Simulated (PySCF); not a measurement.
**TaF5 (TaF5): a look at the electrons**

Computed with PySCF 2.14.0. Level: levels as typed in each script, gas phase, geometry from GFN2-xTB.

## (1) Starting geometry

6 atoms, charge 0, spin multiplicity 1.

Bond lengths: Ta1–F2 1.796 Å, Ta1–F3 1.796 Å, Ta1–F4 1.819 Å, Ta1–F5 1.818 Å, Ta1–F6 1.818 Å. Angles: F2–Ta1–F3 180.0°, F2–Ta1–F4 90.0°, F2–Ta1–F5 90.0°, F2–Ta1–F6 90.0°, F3–Ta1–F4 90.0°, F3–Ta1–F5 90.0°, F3–Ta1–F6 90.0°, F4–Ta1–F5 120.0°, F4–Ta1–F6 120.0°, F5–Ta1–F6 120.0°.

Coordinates:

```
Ta    0.0001    0.0000    0.0000
F     1.7957   -0.0015    0.0002
F    -1.7956    0.0016   -0.0003
F     0.0007    0.4689   -1.7570
F     0.0010    1.2873    1.2844
F    -0.0022   -1.7561    0.4724
```

## (2) Localised orbitals (PBE0/def2-svpd)

input.py

```python
import numpy as np
from pyscf import gto, scf, dft, lo
from pyscf.data.elements import chemcore

def solve(mol, dm0=None, hcore=None):
    mf = (dft.UKS if mol.spin else dft.RKS)(mol, xc='pbe0')
    mf.grids.level = 3
    mf = mf.density_fit(auxbasis='def2-universal-jkfit')
    mf.conv_tol, mf.max_cycle = 1e-8, 80
    if hcore is not None:
        mf.get_hcore = lambda *args: hcore
    mf.kernel(dm0)
    if not mf.converged:
        mf = mf.newton().run(mf.mo_coeff, mf.mo_occ, max_cycle=30)
    assert mf.converged, 'SCF not converged'
    return mf

mol = gto.M(atom='''
Ta     0.00005    -0.00004     0.00004
F      1.79575    -0.00146     0.00021
F     -1.79562     0.00164    -0.00029
F      0.00067     0.46889    -1.75702
F      0.00105     1.28731     1.28441
F     -0.00223    -1.75608     0.47240
''', basis='def2-svpd', ecp={'Ta': 'def2-svpd'}, charge=0, spin=0, verbose=4)
mf = solve(mol)
occ_all = mf.mo_coeff[:, mf.mo_occ > 0]
occ = occ_all[:, chemcore(mol):]
bo = lo.Boys(mol, occ)
loc = bo.kernel()
for _ in range(5):
    new, stable = bo.stability(return_status=True)
    if stable:
        break
    loc = bo.kernel(new)
fock, s = mf.get_fock(), mf.get_ovlp()
ortho = lo.orth_ao(mol, 'meta_lowdin')
labels = mol.ao_labels(fmt=None)
vir = loc[:, :0]
both = np.hstack([loc, vir])
p = (ortho.T @ s @ both) ** 2
pop = np.array([p[[l[0] == a for l in labels]].sum(0) for a in range(mol.natm)])
spd = np.array([[p[[l[0] == a and l[2][-1] == k for l in labels]].sum(0) for k in 'spd'] for a in range(mol.natm)])
eps = np.einsum('pi,pq,qi->i', both, fock, both)
for i in np.argsort(eps):
    top = np.argsort(-pop[:, i])[:3]
    print('%3d %s %9.4f Eh ' % (i + 1, 'occ' if i < loc.shape[1] else 'vir', eps[i]), '  '.join('%s%d %.3f' % (mol.atom_symbol(a), a + 1, pop[a, i]) for a in top))
np.savez('result.npz', c=both, nocc=loc.shape[1], pop=pop, spd=spd, eps=eps, e=mf.e_tot)
```

On the command line:

```bash
$ OMP_NUM_THREADS=1 python input.py
```

What time and memory should one allow on 1 thread of Arm Neoverse V2, shared host?

About 15 s, with a peak of 0.58 GiB.
